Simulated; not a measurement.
# TlCuO2: how the settings move a single-point run, part 2 of 2

Question: which choices in the input matter for TlCuO2? The cell is built on a prototype (ordering on zincblende) and needn't be the phase found in nature.

Reference level DFT, r2SCAN, plane waves, PAW. The steps go on from the part before.

### Step 7. Changing settings: occupations.method gaussian, occupations.width 0.5

Input file input.yaml:

```yaml
crystal:
  lattice:
    - [1.7204907503, 0.9933257978, 5.6645198955]
    - [-1.7204907503, 0.9933257978, 5.6645198955]
    - [0.0, -1.9866515956, 5.6645198955]
  atoms:
    - { symbol: Cu, position: [1.0079880049, 0.0079880049, 0.0079880049] }
    - { symbol: Tl, position: [0.4939230893, 0.4939230893, 0.4939230893] }
    - { symbol: O, position: [0.3618097096, 0.3618097096, 0.3618097096] }
    - { symbol: O, position: [0.8862791962, 0.8862791962, 0.8862791962] }
kpoints:
  mp_grid: { grid: [6, 6, 6] }
hamiltonian:
  xc: r2scan
scf:
  occupations: { method: gaussian, width: 0.5 }
  n_extra_bands: 5
output:
  forces: true
  stress: true
  eigenvalues: true
```

Command:

```console
$ dft run input.yaml --threads 4 --pin off --max-ram 3686MiB --backend cpu --events-out ev --progress --plain --runs-dir out
```

Output, cut to the lines that bear on the results:

```text
Warning: RAYON_NUM_THREADS=4 ignored (pool sized by the plan → 4); use --threads N
[...]
scf.n_extra_bands = 5 over 22 filled bands (N_el = 44.0): the run solves 27 bands
[...]
Pseudopotentials: kind: paw
Pseudopotential: Cu, paw, valence charge 19, recommended cutoff 500 eV (meta_gga), Cu.paw
Pseudopotential: Tl, paw, valence charge 13, recommended cutoff 500 eV (meta_gga), Tl.paw
Pseudopotential: O, paw, valence charge 6, recommended cutoff 500 eV (meta_gga), O.paw
Functional definition: r2SCAN
[...]
Crystal: 4 atoms, lattice volume = 58.084 Å³
Basis set: ecut = 500 eV, 1479 PW (Γ), FFT grids on a1−a3, a2−a3, a3, exchange–correlation on 108×108×180 points (64 copies of the dense FFT grid, shifted against one another)
Bands: 27, of which v1, the nominal top of the filled ones, is band 22 counted from 1 (21 counted from 0)
Symmetry: 6 space group operations
[...]
SCF iter   9: F=-19223.910947 eV  HF=-19223.910947 eV  |F-HF|=4.70e-8  |Δ(HF+E_count)|=   4.76e-8  Δρ=1.15e-5  dr2=5.04e-8  dr2_τ=1.71e-9  ethr=2.27e-10  ⟨swp⟩=3.0  Hψ=3119  notcnv=0
[...]
SCF converged after 9 iterations
Free energy (F): -19223.910947 eV
[...]
E sigma→0 (E₀):  -19223.791491 eV
Entropy (-TS):   -0.238913 eV (-59.728 meV/atom)
Fermi energy:    9.678851 eV
[...]
--- Forces (eV/Å), atoms counted from 1 ---
  atom   1  Cu     0.00000000    -0.00000000    -0.12773393
  atom   2  Tl     0.00000000     0.00000000     0.03332549
  atom   3  O      0.00000000    -0.00000000     0.00484016
  atom   4  O      0.00000000    -0.00000000     0.08955222
[...]
--- Stress (GPa, compression-positive) ---
        0.373893       0.000000      -0.000000
        0.000000       0.373893       0.000000
        0.000000       0.000000       0.576050
  P = ⅓ Tr σ = 0.4413 GPa (4.413 kbar)
--- Band table (eV; the first three rows and the last of 32) ---
[... band rows left out ...]
[...]
```

It took 7 s on 4 threads of Arm Neoverse N1, shared host; peak memory 0.57 GiB.

Changing the smearing moves the energy by -4.5 meV/atom (σ→0 values), and the pressure goes from 0.0 to 0.4 GPa and the largest force goes from 0.06 to 0.13 eV/Å. Cost: 9 SCF cycles against 12.

### Step 8. Variant: xc pbesol

Input file input.yaml:

```yaml
crystal:
  lattice:
    - [1.7204907503, 0.9933257978, 5.6645198955]
    - [-1.7204907503, 0.9933257978, 5.6645198955]
    - [0.0, -1.9866515956, 5.6645198955]
  atoms:
    - { symbol: Cu, position: [1.0079880049, 0.0079880049, 0.0079880049] }
    - { symbol: Tl, position: [0.4939230893, 0.4939230893, 0.4939230893] }
    - { symbol: O, position: [0.3618097096, 0.3618097096, 0.3618097096] }
    - { symbol: O, position: [0.8862791962, 0.8862791962, 0.8862791962] }
kpoints:
  mp_grid: { grid: [6, 6, 6] }
hamiltonian:
  xc: pbesol
scf:
  occupations: { method: fermi_dirac, width: 0.02 }
  n_extra_bands: 5
output:
  forces: true
  stress: true
  eigenvalues: true
```

Command:

```console
$ dft run input.yaml --threads 4 --pin off --max-ram 3686MiB --backend cpu --events-out ev --progress --plain --runs-dir out
```

Output, cut to the lines that bear on the results:

```text
Warning: RAYON_NUM_THREADS=4 ignored (pool sized by the plan → 4); use --threads N
[...]
scf.n_extra_bands = 5 over 22 filled bands (N_el = 44.0): the run solves 27 bands
[...]
[... 1 set-up line as earlier in the session ...]
Pseudopotential: Cu, paw, valence charge 19, recommended cutoff 420 eV (normal), Cu.paw
Pseudopotential: Tl, paw, valence charge 13, recommended cutoff 420 eV (normal), Tl.paw
Pseudopotential: O, paw, valence charge 6, recommended cutoff 420 eV (normal), O.paw
Functional definition: PBEsol
[...]
Crystal: 4 atoms, lattice volume = 58.084 Å³
Basis set: ecut = 420 eV, 1111 PW (Γ), FFT grids on a1−a3, a2−a3, a3, exchange–correlation on 48×48×90 points (8 copies of the dense FFT grid, shifted against one another)
Bands: 27, of which v1, the nominal top of the filled ones, is band 22 counted from 1 (21 counted from 0)
[... 1 set-up line as earlier in the session ...]
[...]
SCF iter   1: F=—  HF=-19002.855365 eV  |F-HF|=—  |Δ(HF+E_count)|=         —  Δρ=2.77e-2  dr2=3.47e-1  ethr=1.77e-3  ⟨swp⟩=6.0  Hψ=3668  notcnv=0
[...]
SCF iter  11: F=-19002.805202 eV  HF=-19002.805202 eV  |F-HF|=2.78e-8  |Δ(HF+E_count)|=   3.18e-7  Δρ=9.49e-6  dr2=4.96e-8  ethr=2.27e-10  ⟨swp⟩=5.0  Hψ=3377  notcnv=0
[...]
SCF converged after 11 iterations
Free energy (F): -19002.805202 eV
[...]
E sigma→0 (E₀):  -19002.801647 eV
Entropy (-TS):   -0.007109 eV (-1.777 meV/atom)
Fermi energy:    9.753054 eV
[...]
--- Forces (eV/Å), atoms counted from 1 ---
  atom   1  Cu     0.00000000    -0.00000000    -0.00688269
  atom   2  Tl     0.00000000     0.00000000    -0.07115214
  atom   3  O      0.00000000     0.00000000    -0.06212326
  atom   4  O      0.00000000    -0.00000000     0.13996209
[...]
--- Stress (GPa, compression-positive) ---
       -1.064895       0.000000      -0.000000
        0.000000      -1.064895      -0.000000
       -0.000000      -0.000000      -0.998432
  P = ⅓ Tr σ = -1.0427 GPa (-10.427 kbar)
--- Band table (eV; the first three rows and the last of 32) ---
[... band rows left out ...]
[...]
```

Run time: 2.9 s. Hardware: 4 threads of Arm Neoverse N1, shared host; peak memory 0.42 GiB.

After a change of functional the difference of the totals has no physical meaning; the pressure goes from 0.0 to -1.0 GPa and the largest force goes from 0.06 to 0.14 eV/Å. At this fixed cell a lower pressure means that this functional prefers a smaller volume than the reference. Cost: 11 SCF cycles against 12, 2.9 s against 8 s.

### Step 9. Changed: mp_grid.grid [8, 8, 1]

Input file input.yaml:

```yaml
crystal:
  lattice:
    - [1.7204907503, 0.9933257978, 5.6645198955]
    - [-1.7204907503, 0.9933257978, 5.6645198955]
    - [0.0, -1.9866515956, 5.6645198955]
  atoms:
    - { symbol: Cu, position: [1.0079880049, 0.0079880049, 0.0079880049] }
    - { symbol: Tl, position: [0.4939230893, 0.4939230893, 0.4939230893] }
    - { symbol: O, position: [0.3618097096, 0.3618097096, 0.3618097096] }
    - { symbol: O, position: [0.8862791962, 0.8862791962, 0.8862791962] }
kpoints:
  mp_grid: { grid: [8, 8, 1] }
hamiltonian:
  xc: r2scan
scf:
  occupations: { method: fermi_dirac, width: 0.02 }
  n_extra_bands: 5
output:
  forces: true
  stress: true
  eigenvalues: true
```

Command:

```console
$ dft run input.yaml --threads 4 --pin off --max-ram 3686MiB --backend cpu --events-out ev --progress --plain --runs-dir out
```

Output, cut to the lines that bear on the results:

```text
Warning: crystal.symmetry: narrowed to the stabiliser of the k-point mesh — unitary ops 6 → 2; excluded 4 operations that carry a point of the 8×8×1 mesh (shift [0, 0, 0]) off the mesh (the run samples exactly the mesh kpoints.mp_grid names, as under crystal.symmetry.detect: false, and [...]
Warning: RAYON_NUM_THREADS=4 ignored (pool sized by the plan → 4); use --threads N
[...]
scf.n_extra_bands = 5 over 22 filled bands (N_el = 44.0): the run solves 27 bands
[...]
[... 5 set-up lines as earlier in the session ...]
[...]
Crystal: 4 atoms, lattice volume = 58.084 Å³
Basis set: ecut = 500 eV, 1479 PW (Γ), FFT grids on a1−a3, a2−a3, a3, exchange–correlation on 108×108×180 points (64 copies of the dense FFT grid, shifted against one another)
[...]
Symmetry: 2 space group operations
k-points: 21 of 64 (time reversal used)
[...]
SCF iter   1: F=—  HF=-19224.011562 eV  |F-HF|=—  |Δ(HF+E_count)|=         —  Δρ=1.79e-2  dr2=1.09e-1  dr2_τ=9.23e-2  ethr=1.77e-3  ⟨swp⟩=5.7  Hψ=2353  notcnv=0
[...]
SCF iter  11: F=-19224.033263 eV  HF=-19224.033263 eV  |F-HF|=5.98e-8  |Δ(HF+E_count)|=   7.16e-8  Δρ=1.07e-5  dr2=7.00e-8  dr2_τ=3.30e-9  ethr=2.27e-10  ⟨swp⟩=5.0  Hψ=2304  notcnv=0
[...]
SCF converged after 11 iterations
Free energy (F): -19224.033263 eV
[...]
E sigma→0 (E₀):  -19224.031430 eV
Entropy (-TS):   -0.003666 eV (-0.917 meV/atom)
Fermi energy:    9.704659 eV
[...]
--- Forces (eV/Å), atoms counted from 1 ---
  atom   1  Cu     0.00000000    -0.08480864     0.21633955
  atom   2  Tl     0.00000000     0.00134880    -0.05714932
  atom   3  O      0.00000000    -0.11137525    -0.19799953
  atom   4  O      0.00000000     0.19484236     0.03877893
[...]
--- Stress (GPa, compression-positive) ---
        0.383393       0.000000       0.000000
        0.000000      -0.045954       1.631383
        0.000000       1.631384      -3.486510
  P = ⅓ Tr σ = -1.0497 GPa (-10.497 kbar)
--- Band table (eV; the first three rows and the last of 21) ---
[... band rows left out ...]
[...]
```

It took 5.9 s on 4 threads of Arm Neoverse N1, shared host; peak memory 0.54 GiB.

Changing the k-point mesh moves the energy by -64.0 meV/atom, and the pressure goes from 0.0 to -1.0 GPa and the largest force goes from 0.06 to 0.23 eV/Å. The energy is not variational in the mesh, so the sign tells nothing.

### Step 10. Comparison

This closing draws on all 2 parts.

```tsv
run	ending	energy change	pressure (GPa)	gap (eV)	force (eV/Å)	cycles	time
reference	converged	0	0.0	0.00	0.06	12	8 s
1: xc_grid 1	converged	-0.4 meV/atom	0.0	0.00	0.06	12	6.8 s
2: n_extra_bands 24	converged	0.0 meV/atom	0.0	0.00	0.06	11	11 s
3: mixing.ndim 1	timeout	-	-	-	-	24	63 s
4: occupations.method gaussian, occupations.width 0.5	converged	-4.5 meV/atom (σ→0)	0.4	0.00	0.13	9	7 s
5: xc pbesol	converged	not comparable	-1.0	0.00	0.14	11	2.9 s
6: mp_grid.grid [8, 8, 1]	converged	-64.0 meV/atom	-1.0	0.00	0.23	11	5.9 s
```

Residual by cycle in the longest SCF loop of each run; runs are numbered as in the table. The quantity is the density residual dr2, in eV.

```tsv
cycle	reference	run 1	run 2	run 3	run 4	run 5	run 6
1	0.253	0.252	0.252	0.253	0.117	0.347	0.109
3	0.0753	0.0752	0.0753	0.188	0.0274	0.0849	0.0298
5	0.013	0.0129	0.0129	0.413	0.00112	0.00952	0.00536
7	0.0019	0.00189	0.00188	1.1	2.6e-6	0.00147	7.6e-5
9	3.9e-6	4.0e-6	4.9e-6	2.43	5.0e-8	6.0e-6	4.6e-6
11	1.1e-7	1.1e-7	9.7e-8	5.55	-	5.0e-8	7.0e-8
14	-	-	-	887	-	-	-
16	-	-	-	2.1e3	-	-	-
18	-	-	-	3.1e3	-	-	-
20	-	-	-	6.8e3	-	-	-
22	-	-	-	2.2e4	-	-	-
24	-	-	-	2.5e4	-	-	-
```

1 of the 6 altered inputs did not end normally.
